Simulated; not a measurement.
# HfBS3: a trial structure relaxed

The task: take a trial cell of HfBS3 to zero force and stress.

Program: an electronic-structure code. Level of theory: DFT PBE+D3(BJ), scalar-relativistic, plane waves, PAW. These are calculated values, not measurements.

2 further runs of the same task are left out: 1 that didn't finish, 1 set aside as unsound or not needed.

**1. The structure to begin with**

Symmetry: R3m, No. 160, trigonal system. The conventional cell has a = 3.458 Å, b = 3.458 Å, c = 28.552 Å, α = 90.00°, β = 90.00°, γ = 120.00°. Hf (site symmetry 3m) has 6 S at 2.60 Å in its first shell of neighbours. B (site symmetry 3m) is surrounded by 2 S at 1.75 Å. S (site symmetry 3m) has 1 B at 1.75 Å in its first shell of neighbours. Around S (site symmetry 3m) lie 3 Hf at 2.60 Å. Around S (site symmetry 3m) lie 1 B at 1.75 Å and 3 Hf at 2.60 Å.

Structure file:

```cif
data_structure
_symmetry_space_group_name_H-M 'R3m:H'
_symmetry_Int_Tables_number 160
_cell_length_a 3.4580
_cell_length_b 3.4580
_cell_length_c 28.5516
_cell_angle_alpha 90.000
_cell_angle_beta 90.000
_cell_angle_gamma 120.000
_cell_volume 295.67
loop_
_atom_site_label
_atom_site_type_symbol
_atom_site_symmetry_multiplicity
_atom_site_Wyckoff_symbol
_atom_site_fract_x
_atom_site_fract_y
_atom_site_fract_z
_atom_site_occupancy
Hf1 Hf 3 a 0.66667 0.33333 0.18078 1
B1 B 3 a 0.00000 0.00000 0.06122 1
S1 S 3 a 0.00000 0.00000 0.00000 1
S2 S 3 a 0.00000 0.00000 0.23911 1
S3 S 3 a 0.00000 0.00000 0.12244 1
```

The cell is invented: close-packed anion layers stacked ABB|B, with sites between them filled layer by layer (R3m, No. 160). Its size is a rough estimate.

**2. The guess as it stands, on a coarse mesh**

File input.yaml:

```yaml
crystal:
  lattice:
    - [1.729, 0.99823862, 9.5172021]
    - [-1.729, 0.99823862, 9.5172021]
    - [0.0, -1.99647723, 9.5172021]
  atoms:
    - { symbol: Hf, position: [0.15255343, 0.15255343, 0.15255343] }
    - { symbol: B, position: [0.93877753, 0.93877753, 0.93877753] }
    - { symbol: S, position: [0.0, 0.0, 0.0] }
    - { symbol: S, position: [0.76088515, 0.76088515, 0.76088515] }
    - { symbol: S, position: [0.87755505, 0.87755505, 0.87755505] }
basis:
  ecutwfc: 420
kpoints:
  mp_grid: { grid: [6, 6, 6] }
hamiltonian:
  xc: pbe
  dispersion: d3bj
scf:
  occupations: { method: gaussian, width: 0.1 }
  lower_state_search: "off"
output:
  forces: true
  stress: true
  eigenvalues: true
```

Started as:

```console
dft run input.yaml --threads 1 --pin off --max-ram 2560MiB --backend cpu --events-out ev --progress --plain --runs-dir out
```

Output, cut to the lines that bear on the results:

```text
Warning: RAYON_NUM_THREADS=1 ignored (pool sized by the plan → 1); use --threads N
[...]
Pseudopotentials: kind: paw
Pseudopotential: Hf, paw, valence charge 26, recommended cutoff 420 eV (normal), Hf.paw
Pseudopotential: B, paw, valence charge 3, recommended cutoff 420 eV (normal), B.paw
Pseudopotential: S, paw, valence charge 6, recommended cutoff 420 eV (normal), S.paw
Functional definition: PBE
[...]
Crystal: 5 atoms, lattice volume = 98.558 Å³
Basis set: ecut = 420 eV, 1909 PW (Γ), FFT grids on a1−a3, a2−a3, a3, exchange–correlation on 48×48×144 points (8 copies of the dense FFT grid, shifted against one another)
Bands: 29, of which v1, the nominal top of the filled ones, is band 24 counted from 1 (23 counted from 0)
[...]
SCF converged after 10 iterations
Free energy (F): -18587.359818 eV
[...]
E sigma→0 (E₀):  -18587.351799 eV
Entropy (-TS):   -0.016038 eV (-3.208 meV/atom)
Fermi energy:    8.326766 eV
[...]
--- Forces (eV/Å), atoms counted from 1 ---
  atom   1  Hf    -0.00000000    -0.00000000    -1.66974558
  atom   2  B      0.00000000     0.00000000     4.23644980
  atom   3  S      0.00000000    -0.00000000    -4.29080926
  atom   4  S      0.00000000     0.00000000     2.05781029
  atom   5  S      0.00000000    -0.00000000    -0.33385564
[...]
--- Stress (GPa, compression-positive) ---
        2.499720       0.000000       0.000000
        0.000000       2.499720      -0.000000
        0.000000      -0.000000     -18.707030
  P = ⅓ Tr σ = -4.5692 GPa (-45.692 kbar)
--- Band table (eV; the first three rows and the last of 32) ---
[...]
```

Run time: 16 s. Hardware: 1 thread of Arm Neoverse N1, shared host; peak memory 0.36 GiB.

The probe gives pressure -4.6 GPa, largest force 4.29 eV/Å, gap on this mesh none (metal). A guess like this is first relaxed loosely on the coarse mesh.

**3. A loose first relaxation**

Edit input.yaml of step 2 so:

```diff
@@ -25 +25,6 @@
   eigenvalues: true
+relax:
+  adjacent_minimum: "off"
+  f_tol: 0.04
+  max_steps: 70
+  cell: { stress_tol: 0.4 }
```

Started as:

```console
dft run input.yaml --threads 1 --pin off --max-ram 2560MiB --backend cpu --events-out ev --progress --plain --runs-dir out
```

Output:

```text
Warning: RAYON_NUM_THREADS=1 ignored (pool sized by the plan → 1); use --threads N
basis.fft_grid_basis auto: the FFT boxes are laid along the combinations [[1, 0, -1], [0, 1, -1], [0, 0, 1]] of the cell's own vectors, 3.458, 3.458 and 9.724 Å long. The dense box has 24×24×72 points. Along the cell's own vectors, as sized, it would have 72×72×72, 9.00 times as many. Of the 6 symmetry operations that the crystal satisfies within crystal.symmetry.tolerance (time reversal apart; of a slab, those that keep its plane) the dense box along the cell's own vectors carries 6, and the one as laid loses 4 of those. basis.fft_grid_basis: typed keeps the cell's own vectors: state it where this run's energies or levels are differenced outside the engine with another run's, or held beside a run that keeps those vectors.
Engine: dft, aarch64-unknown-linux-gnu
Pseudopotentials: kind: paw
Pseudopotential: Hf, paw, valence charge 26, recommended cutoff 420 eV (normal), Hf.paw
Pseudopotential: B, paw, valence charge 3, recommended cutoff 420 eV (normal), B.paw
Pseudopotential: S, paw, valence charge 6, recommended cutoff 420 eV (normal), S.paw
Functional definition: PBE
  parameter kappa = 0.804
  parameter beta = 0.06672455060314922
  exchange = pbe_x(kappa = kappa, mu = beta*pi^2/3)
  correlation = pbe_c(beta = beta)
Crystal: 5 atoms, lattice volume = 98.558 Å³
Basis set: ecut = 420 eV, 1909 PW (Γ), FFT grids on a1−a3, a2−a3, a3, exchange–correlation on 48×48×144 points (8 copies of the dense FFT grid, shifted against one another)
Bands: 29, of which v1, the nominal top of the filled ones, is band 24 counted from 1 (23 counted from 0)
Symmetry: 6 space group operations
Space group: R3m (ITA 160), of the structure as read, at distance tolerance 4.6e-5 Å
k-points: 32 of 216 (time reversal used)
Non-local potential: Hf, projectors of the file, l = 0: 3, l = 1: 2, l = 2: 2, l = 3: 3
Non-local potential: B, projectors of the file, l = 0: 2, l = 1: 2, l = 2: 1
Non-local potential: S, projectors of the file, l = 0: 2, l = 1: 2, l = 2: 2
PAW form: soft (Blöchl's): semilocal exchange-correlation on the pseudo side does not see the compensation charge
PAW one-centre angular grid: Hf, 590 points (default); XC on 64 Gauss nodes
PAW one-centre angular grid: B, 110 points (default); XC on 64 Gauss nodes
PAW one-centre angular grid: S, 110 points (default); XC on 64 Gauss nodes
Initial density: superposition of atomic densities (neutral atoms: chi_scale 0, normalization atom), corrected by the library's trained network
Initial wavefunctions: pseudopotential atomic-orbital guess
Functional: x = pbe(κ = 0.804, μ = 0.2195149727645171), c = pbe(β = 0.06672455060314922)
SCF iter   1: F=—  HF=-18587.389939 eV  |F-HF|=—  |Δ(HF+E_count)|=         —  Δρ=5.94e-3  dr2=2.29e-1  ethr=1.77e-3  ⟨swp⟩=5.8  Hψ=3969  notcnv=0
preconditioner: auto → LDOS  [metal: Δε(μ)=0.051 eV  Ē_g=10.855 eV  σ=0.100 eV  W_gap=0.28  n_scr=30 (ndim 8)  ℏωp=23.4 eV  f_vac=0.010  D(μ)=2.64/eV (n_scr^D=18)  β→1.0]
SCF iter   2: F=—  HF=-18587.370325 eV  |F-HF|=—  |Δ(HF+E_count)|=   1.96e-2  Δρ=4.53e-3  dr2=6.64e-2  ethr=4.88e-4  ⟨swp⟩=2.0  Hψ=1424  notcnv=0  defer=33
SCF iter   3: F=—  HF=-18587.361443 eV  |F-HF|=—  |Δ(HF+E_count)|=   8.88e-3  Δρ=1.50e-3  dr2=1.51e-2  ethr=1.41e-4  ⟨swp⟩=2.0  Hψ=1522  notcnv=0  defer=33
SCF iter   4: F=—  HF=-18587.359950 eV  |F-HF|=—  |Δ(HF+E_count)|=   1.49e-3  Δρ=4.88e-4  dr2=1.13e-3  ethr=3.21e-5  ⟨swp⟩=2.0  Hψ=995  notcnv=0  defer=33
SCF iter   5: F=—  HF=-18587.359876 eV  |F-HF|=—  |Δ(HF+E_count)|=   7.42e-5  Δρ=2.03e-4  dr2=1.02e-4  ethr=2.40e-6  ⟨swp⟩=2.8  Hψ=1402  notcnv=0  defer=33
SCF iter   6: F=—  HF=-18587.359874 eV  |F-HF|=—  |Δ(HF+E_count)|=   2.22e-6  Δρ=1.22e-4  dr2=1.46e-5  ethr=2.16e-7  ⟨swp⟩=2.0  Hψ=1614  notcnv=0  defer=33
SCF iter   7: F=—  HF=-18587.359819 eV  |F-HF|=—  |Δ(HF+E_count)|=   5.52e-5  Δρ=6.54e-5  dr2=2.17e-5  ethr=3.10e-8  ⟨swp⟩=2.0  Hψ=1687  notcnv=0  defer=33
SCF iter   8: F=—  HF=-18587.359818 eV  |F-HF|=—  |Δ(HF+E_count)|=   9.76e-7  Δρ=2.38e-5  dr2=1.08e-6  ethr=3.10e-8  ⟨swp⟩=1.1  Hψ=897  notcnv=0  defer=33
SCF iter   9: F=—  HF=-18587.359818 eV  |F-HF|=—  |Δ(HF+E_count)|=   8.25e-8  Δρ=7.12e-6  dr2=1.18e-7  ethr=2.31e-9  ⟨swp⟩=2.7  Hψ=1423  notcnv=0  defer=33
SCF iter  10: F=-18587.359818 eV  HF=-18587.359818 eV  |F-HF|=1.14e-8  |Δ(HF+E_count)|=   4.88e-9  Δρ=2.12e-6  dr2=1.58e-8  ethr=2.13e-10  ⟨swp⟩=9.2  Hψ=3919  notcnv=0
SCF 1 converged in 10 iterations: F = -18587.359818 eV  dr2 = 1.58e-8
relax step   1: F+E_penalty+E_count = -18587.35981781 eV  Δ(F+E_penalty+E_count) = +0.000e0 eV  max|allowed force component| = 4.291e0 eV/Å  Δτ_max = 0.0000 Å  P = -4.569 GPa  Ω = 98.558 Å³  (10 SCF iters, dr2 threshold 1.00e-7 eV, accepted)
Crystal: 5 atoms, lattice volume = 101.024 Å³
Basis set: ecut = 420 eV, 1927 PW (Γ), FFT grids on a1−a3, a2−a3, a3, exchange–correlation on 48×48×144 points (8 copies of the dense FFT grid, shifted against one another)
Initial density: handed on by an earlier stage of this run
Initial wavefunctions: those handed on with the density
iter 1 solved again at ethr=1.13e-3 eV; its pass at ethr=3.10e-3 eV (dr2=5.31e-1 eV) is discarded
SCF iter   1: F=—  HF=-18587.973522 eV  |F-HF|=—  |Δ(HF+E_count)|=         —  Δρ=1.12e-2  dr2=5.40e-1  ethr=1.13e-3  ⟨swp⟩=1.0  Hψ=5517  notcnv=0
preconditioner: auto → LDOS  [metal: Δε(μ)=0.011 eV  Ē_g=11.128 eV  σ=0.100 eV  W_gap=0.06  n_scr=30 (ndim 8)  ℏωp=23.1 eV  f_vac=0.029  D(μ)=3.77/eV (n_scr^D=36)  β→1.0]
SCF iter   2: F=—  HF=-18587.905085 eV  |F-HF|=—  |Δ(HF+E_count)|=   6.84e-2  Δρ=7.20e-3  dr2=6.07e-2  ethr=1.13e-3  ⟨swp⟩=3.9  Hψ=2035  notcnv=0
SCF iter   3: F=—  HF=-18587.890398 eV  |F-HF|=—  |Δ(HF+E_count)|=   1.47e-2  Δρ=3.31e-3  dr2=2.57e-2  ethr=1.29e-4  ⟨swp⟩=3.0  Hψ=2159  notcnv=0  defer=42
SCF iter   4: F=—  HF=-18587.885761 eV  |F-HF|=—  |Δ(HF+E_count)|=   4.64e-3  Δρ=1.79e-3  dr2=1.28e-2  ethr=5.47e-5  ⟨swp⟩=2.0  Hψ=1455  notcnv=0  defer=42
SCF iter   5: F=—  HF=-18587.884025 eV  |F-HF|=—  |Δ(HF+E_count)|=   1.74e-3  Δρ=7.56e-4  dr2=1.63e-3  ethr=2.71e-5  ⟨swp⟩=2.1  Hψ=1440  notcnv=0  defer=42
SCF iter   6: F=—  HF=-18587.883910 eV  |F-HF|=—  |Δ(HF+E_count)|=   1.15e-4  Δρ=3.49e-4  dr2=2.29e-4  ethr=3.47e-6  ⟨swp⟩=3.0  Hψ=1540  notcnv=0  defer=42
SCF iter   7: F=—  HF=-18587.883895 eV  |F-HF|=—  |Δ(HF+E_count)|=   1.43e-5  Δρ=1.34e-4  dr2=2.56e-5  ethr=4.87e-7  ⟨swp⟩=2.0  Hψ=1181  notcnv=0  defer=42
SCF iter   8: F=—  HF=-18587.883901 eV  |F-HF|=—  |Δ(HF+E_count)|=   5.93e-6  Δρ=6.48e-5  dr2=8.20e-6  ethr=5.46e-8  ⟨swp⟩=2.0  Hψ=1306  notcnv=0  defer=42
SCF iter   9: F=—  HF=-18587.883901 eV  |F-HF|=—  |Δ(HF+E_count)|=   3.16e-7  Δρ=2.30e-5  dr2=1.27e-6  ethr=1.74e-8  ⟨swp⟩=2.1  Hψ=1408  notcnv=0  defer=42
SCF iter  10: F=-18587.883901 eV  HF=-18587.883902 eV  |F-HF|=1.80e-7  |Δ(HF+E_count)|=   1.77e-7  Δρ=9.80e-6  dr2=3.02e-7  ethr=1.06e-9  ⟨swp⟩=11.3  Hψ=5038  notcnv=0
SCF 2 converged in 10 iterations: F = -18587.883901 eV  dr2 = 3.02e-7
relax step   2: F+E_penalty+E_count = -18587.88390149 eV  Δ(F+E_penalty+E_count) = -5.241e-1 eV  max|allowed force component| = 2.545e0 eV/Å  Δτ_max = 0.1947 Å  P = +0.708 GPa  Ω = 101.024 Å³  energy of the carried Pulay correction = -5.465e-4 eV  (10 SCF iters, dr2 threshold 5.00e-7 eV, accepted)
Crystal: 5 atoms, lattice volume = 105.059 Å³
Basis set: ecut = 420 eV, 2011 PW (Γ), FFT grids on a1−a3, a2−a3, a3, exchange–correlation on 48×48×144 points (8 copies of the dense FFT grid, shifted against one another)
iter 1 solved again at ethr=3.95e-4 eV; its pass at ethr=3.10e-3 eV (dr2=1.85e-1 eV) is discarded
SCF iter   1: F=—  HF=-18588.057268 eV  |F-HF|=—  |Δ(HF+E_count)|=         —  Δρ=8.91e-3  dr2=1.94e-1  ethr=3.95e-4  ⟨swp⟩=1.0  Hψ=5143  notcnv=0
preconditioner: auto → LDOS  [metal: Δε(μ)=0.024 eV  Ē_g=11.088 eV  σ=0.100 eV  W_gap=0.13  n_scr=30 (ndim 8)  ℏωp=22.6 eV  f_vac=0.040  D(μ)=3.74/eV (n_scr^D=30)  β→1.0]
SCF iter   2: F=—  HF=-18588.044031 eV  |F-HF|=—  |Δ(HF+E_count)|=   1.32e-2  Δρ=7.79e-3  dr2=1.35e-1  ethr=3.95e-4  ⟨swp⟩=3.8  Hψ=2055  notcnv=0
SCF iter   3: F=—  HF=-18588.019112 eV  |F-HF|=—  |Δ(HF+E_count)|=   2.49e-2  Δρ=1.90e-3  dr2=1.46e-2  ethr=2.87e-4  ⟨swp⟩=2.7  Hψ=1607  notcnv=0  defer=36
SCF iter   4: F=—  HF=-18588.017784 eV  |F-HF|=—  |Δ(HF+E_count)|=   1.33e-3  Δρ=9.40e-4  dr2=3.17e-3  ethr=3.11e-5  ⟨swp⟩=1.9  Hψ=1163  notcnv=0  defer=36
SCF iter   5: F=—  HF=-18588.017368 eV  |F-HF|=—  |Δ(HF+E_count)|=   4.16e-4  Δρ=4.50e-4  dr2=5.10e-4  ethr=6.75e-6  ⟨swp⟩=2.5  Hψ=1505  notcnv=0  defer=36
SCF iter   6: F=—  HF=-18588.017329 eV  |F-HF|=—  |Δ(HF+E_count)|=   3.93e-5  Δρ=2.24e-4  dr2=8.01e-5  ethr=1.09e-6  ⟨swp⟩=2.0  Hψ=1477  notcnv=0  defer=36
SCF iter   7: F=—  HF=-18588.017311 eV  |F-HF|=—  |Δ(HF+E_count)|=   1.80e-5  Δρ=1.12e-4  dr2=1.02e-5  ethr=1.70e-7  ⟨swp⟩=2.0  Hψ=1666  notcnv=0  defer=36
SCF iter   8: F=—  HF=-18588.017317 eV  |F-HF|=—  |Δ(HF+E_count)|=   6.18e-6  Δρ=4.41e-5  dr2=1.72e-6  ethr=2.18e-8  ⟨swp⟩=2.1  Hψ=1438  notcnv=0  defer=36
SCF iter   9: F=-18588.017319 eV  HF=-18588.017319 eV  |F-HF|=2.78e-8  |Δ(HF+E_count)|=   1.65e-6  Δρ=1.43e-5  dr2=3.00e-7  ethr=1.06e-9  ⟨swp⟩=10.8  Hψ=5257  notcnv=0
SCF 3 converged in 9 iterations: F = -18588.017319 eV  dr2 = 3.00e-7
relax step   3: F+E_penalty+E_count = -18588.01731857 eV  Δ(F+E_penalty+E_count) = -1.334e-1 eV  max|allowed force component| = 2.890e-1 eV/Å  Δτ_max = 0.0813 Å  P = +0.002 GPa  Ω = 105.059 Å³  energy of the carried Pulay correction = -1.412e-3 eV  (9 SCF iters, dr2 threshold 5.00e-7 eV, accepted)
[... 13 lines left out ...]
relax step   4: F+E_penalty+E_count = -18588.02160764 eV  Δ(F+E_penalty+E_count) = -4.289e-3 eV  max|allowed force component| = 8.799e-2 eV/Å  Δτ_max = 0.0120 Å  P = +0.262 GPa  Ω = 103.744 Å³  energy of the carried Pulay correction = -1.134e-3 eV  (8 SCF iters, dr2 threshold 5.00e-7 eV, accepted)
[... 11 lines left out ...]
relax step   5: F+E_penalty+E_count = -18588.02228070 eV  Δ(F+E_penalty+E_count) = -6.731e-4 eV  max|allowed force component| = 4.233e-2 eV/Å  Δτ_max = 0.0220 Å  P = -0.071 GPa  Ω = 103.498 Å³  energy of the carried Pulay correction = -1.081e-3 eV  (7 SCF iters, dr2 threshold 4.84e-7 eV, accepted)
[... 11 lines left out ...]
relax step   6: F+E_penalty+E_count = -18588.02239267 eV  Δ(F+E_penalty+E_count) = -1.120e-4 eV  max|allowed force component| = 3.473e-3 eV/Å  Δτ_max = 0.0078 Å  P = +0.010 GPa  Ω = 103.633 Å³  energy of the carried Pulay correction = -1.110e-3 eV  (7 SCF iters, dr2 threshold 1.12e-7 eV, accepted)
Basis set: ecut = 420 eV, 1987 PW (Γ), FFT grids on a1−a3, a2−a3, a3, exchange–correlation on 48×48×128 points (8 copies of the dense FFT grid, shifted against one another)
Initial wavefunctions: pseudopotential atomic-orbital guess (no wavefunctions were taken with the density)
iter 1 solved again at ethr=6.92e-7 eV; its pass at ethr=3.10e-3 eV (dr2=3.25e-4 eV) is discarded
SCF iter   1: F=—  HF=-18588.023992 eV  |F-HF|=—  |Δ(HF+E_count)|=         —  Δρ=7.32e-5  dr2=9.89e-7  ethr=6.92e-7  ⟨swp⟩=3.0  Hψ=6489  notcnv=0
preconditioner: auto → LDOS  [metal: Δε(μ)=0.028 eV  Ē_g=11.115 eV  σ=0.100 eV  W_gap=0.15  n_scr=30 (ndim 8)  ℏωp=22.8 eV  f_vac=0.032  D(μ)=3.83/eV (n_scr^D=36)  β→1.0]
SCF iter   2: F=—  HF=-18588.024003 eV  |F-HF|=—  |Δ(HF+E_count)|=   1.12e-5  Δρ=3.24e-5  dr2=1.67e-6  ethr=2.10e-9  ⟨swp⟩=2.8  Hψ=1847  notcnv=0
SCF iter   3: F=—  HF=-18588.024002 eV  |F-HF|=—  |Δ(HF+E_count)|=   1.29e-6  Δρ=8.25e-6  dr2=7.87e-8  ethr=2.10e-9  ⟨swp⟩=2.0  Hψ=1682  notcnv=0
SCF iter   4: F=—  HF=-18588.024002 eV  |F-HF|=—  |Δ(HF+E_count)|=   4.57e-8  Δρ=1.39e-6  dr2=5.49e-9  ethr=1.67e-10  ⟨swp⟩=2.0  Hψ=1682  notcnv=0
SCF iter   5: F=-18588.024002 eV  HF=-18588.024002 eV  |F-HF|=1.41e-9  |Δ(HF+E_count)|=  2.18e-11  Δρ=7.61e-7  dr2=1.79e-9  ethr=6.81e-12  ⟨swp⟩=5.7  Hψ=3809  notcnv=0
SCF 7 converged in 5 iterations: F = -18588.024002 eV  dr2 = 1.79e-9
relax step   7: F+E_penalty+E_count = -18588.02400213 eV  Δ(F+E_penalty+E_count) = -1.609e-3 eV  max|allowed force component| = 2.969e-3 eV/Å  Δτ_max = 0.0000 Å  P = +0.026 GPa  Ω = 103.633 Å³  stress off target by 3.25e-2 GPa  SCF on the basis re-selected at this cell (its energy is not comparable with the rows above)  (5 SCF iters)
basis re-selected at this cell: Δ(F+E_penalty+E_count) = -1.609e-3 eV, ΔP = +0.016 GPa vs the last step (what re-selecting the basis moved, of the pressure what is left beyond the Pulay correction that the steps carried, after the strain that the cell walked since its last selection, with what the two solves' SCF thresholds leave and, on support functions, any second-order correction that the steps lacked; it is no measure of the basis error at this ecutwfc). The dense FFT grid was sized anew with the basis: this SCF ran on 24×24×64 points, the steps before it on 24×24×72, so part of this shift can come from that change (see relax.cell in the input reference). This SCF's stress stands 3.25e-2 GPa from its target on what of the cell is left free (relax.cell.stress_tol is 4.00e-1 GPa) and its largest allowed force component is 2.97e-3 eV/Å (relax.f_tol is 4.00e-2 eV/Å): within both
SCF converged after 5 iterations
Free energy (F): -18588.024002 eV
Harris-Foulkes:  -18588.024002 eV  (|F-HF|=1.41e-9)
Internal energy: -18588.004866 eV  (E = F + TS)
E sigma→0 (E₀):  -18588.014434 eV
Entropy (-TS):   -0.019136 eV (-3.827 meV/atom)
Fermi energy:    7.911096 eV
--- Per-component energies (eV) ---
  E_band       = -269.942280
  E_kinetic    = 790.153256
  E_local      = -10886.827219  (includes V_loc(G=0)·N_el)
  E_nonlocal   = -1145.611655
  E_hartree    = 5064.515039
  E_xc         = -621.696828
  E_vxc        = -564.201346  (∫ρ·V_xc dr)
  E_paw        = -8806.528037  (= ΣΔE_a)
  E_vpaw       = 1407.517206  (= ΣTr[D̂ρ^β])
  E_aug_tail   = 0.000000  (compensation charges beyond the density's cutoff)
  E_ewald      = -2980.551046
  E_disp       = -1.458377  (pairwise vdW)
  E_smearing   = -0.019136  (= −TS)
  E_closure    = 0.000000  (closes the sum)
  Σ components = -18588.024002   (vs F -18588.024002, Δ=0.00e0)
--- Forces (eV/Å), atoms counted from 1 ---
  atom   1  Hf     0.00000000    -0.00000000    -0.00176008
  atom   2  B      0.00000000    -0.00000000    -0.00295590
  atom   3  S     -0.00000000     0.00000000     0.00248745
  atom   4  S      0.00000000     0.00000000     0.00250456
  atom   5  S      0.00000000    -0.00000000    -0.00020859
  max |Σ_I F_I| component: 6.74e-5 eV/Å
--- Stress (GPa, compression-positive) ---
        0.032488       0.000000       0.000000
        0.000000       0.032488      -0.000000
        0.000000      -0.000000       0.013314
  P = ⅓ Tr σ = 0.0261 GPa (0.261 kbar)
--- Band table (eV; the first three rows and the last of 32) ---
  k-point 0: bands = ["-54.5757", "-23.3222", "-23.1753", "-23.1753", "-7.6207", "-5.7109", "-5.4096", "-4.5442", "-4.5436", "-4.5436", "-4.5257", "-4.5257", "-4.5020", "-4.4576", "-0.0325", "2.2437", "4.2553", "4.2553", "4.9741", "5.3704", "5.3704", "6.9335", "6.9335", "9.0319", "9.8080", "9.8080", "10.4637", "11.0845", "11.0845"]
  k-point 1: bands = ["-54.5737", "-23.3108", "-23.2327", "-23.1881", "-7.4399", "-5.5884", "-5.2733", "-4.5427", "-4.5399", "-4.5373", "-4.5282", "-4.5264", "-4.5086", "-4.4410", "0.0859", "2.4399", "3.3638", "4.2323", "4.7027", "5.0872", "5.2235", "6.1178", "6.7566", "8.5869", "9.6490", "9.8923", "11.0017", "11.5259", "11.6616"]
  k-point 2: bands = ["-54.5697", "-23.3452", "-23.2878", "-23.2136", "-7.0699", "-5.3146", "-4.9978", "-4.5390", "-4.5334", "-4.5315", "-4.5278", "-4.5200", "-4.5199", "-4.3896", "0.3169", "2.0470", "2.8535", "3.7795", "3.9646", "4.7999", "5.1743", "5.2136", "6.4641", "7.8090", "9.4063", "10.2562", "11.0735", "11.5904", "11.8880"]
  k-point 31: bands = ["-54.5757", "-23.3222", "-23.1753", "-23.1753", "-7.6115", "-5.8621", "-5.2444", "-4.5442", "-4.5436", "-4.5436", "-4.5257", "-4.5257", "-4.5020", "-4.4498", "-0.2585", "2.8970", "4.2515", "4.2515", "4.3224", "5.3925", "5.3925", "6.8833", "6.8833", "9.1404", "9.9117", "9.9117", "10.8031", "11.1139", "11.1139"]
--- Relaxed structure (6 steps of the walk, 6 accepted, 1 SCFs on fresh bases) ---
  F+E_penalty+E_count = -18588.02400213 eV   max|allowed force component| = 2.969e-3 eV/Å   (the final SCF, on the basis selected at the relaxed cell)
  cell:  # Å, volume = 103.6334 Å³
    - [1.7922462584993886, 1.034753861429718, 9.313519058530044]
    - [-1.7922462584993886, 1.034753861429718, 9.313519058530044]
    - [5.94872860732688e-34, -2.069507717966444, 9.313519059073668]
  atoms:
    - { symbol: Hf, position: [0.15180347516076093, 0.15180347516076093, 0.15180347516076093] }
    - { symbol: B, position: [0.9388300278605338, 0.9388300278605338, 0.9388300278605339] }
    - { symbol: S, position: [-0.0037196563868509146, -0.0037196563868509146, -0.0037196563868509194] }
    - { symbol: S, position: [0.7670936277850863, 0.7670936277850863, 0.7670936277850864] }
    - { symbol: S, position: [0.8757636855804699, 0.8757636855804699, 0.8757636855804701] }
```

Run time: 2.1 min. Hardware: 1 thread of Arm Neoverse N1, shared host; peak memory 0.38 GiB.

Relaxation path:

| step | E - E(step 1) (eV/cell) | largest force component (eV/Å) | pressure (GPa) | volume (Å³) |
| --- | --- | --- | --- | --- |
| 1 | 0.0000 | 4.2908 | -4.57 | 98.56 |
| 2 | -0.5241 | 2.5452 | 0.71 | 101.02 |
| 3 | -0.6575 | 0.2890 | 0.00 | 105.06 |
| 4 | -0.6618 | 0.0880 | 0.26 | 103.74 |
| 5 | -0.6625 | 0.0423 | -0.07 | 103.50 |
| 6 | -0.6626 | 0.0035 | 0.01 | 103.63 |
| 7 | -0.6642 | 0.0030 | 0.03 | 103.63 |

Step 1 is the start. Step 7 repeats the geometry before it on a plane-wave basis chosen anew for that cell, so its energy need not be comparable with the rows above.

Lengths and angles in the start's conventional setting:

|  | before | after | change |
| --- | --- | --- | --- |
| a (Å) | 3.458 | 3.584 | +3.7 % |
| b (Å) | 3.458 | 3.584 | +3.7 % |
| c (Å) | 28.552 | 27.941 | -2.1 % |
| volume (Å³/atom) | 19.71 | 20.73 | +5.2 % |
| shortest distance (Å) | 1.748 | 1.605 | -8.2 % |
| space group (0.01 Å) | R3m | R3m | same |

The run keeps the 6 symmetry operations of the start, so it could not have lowered the symmetry.

[end of part 1 of 2]
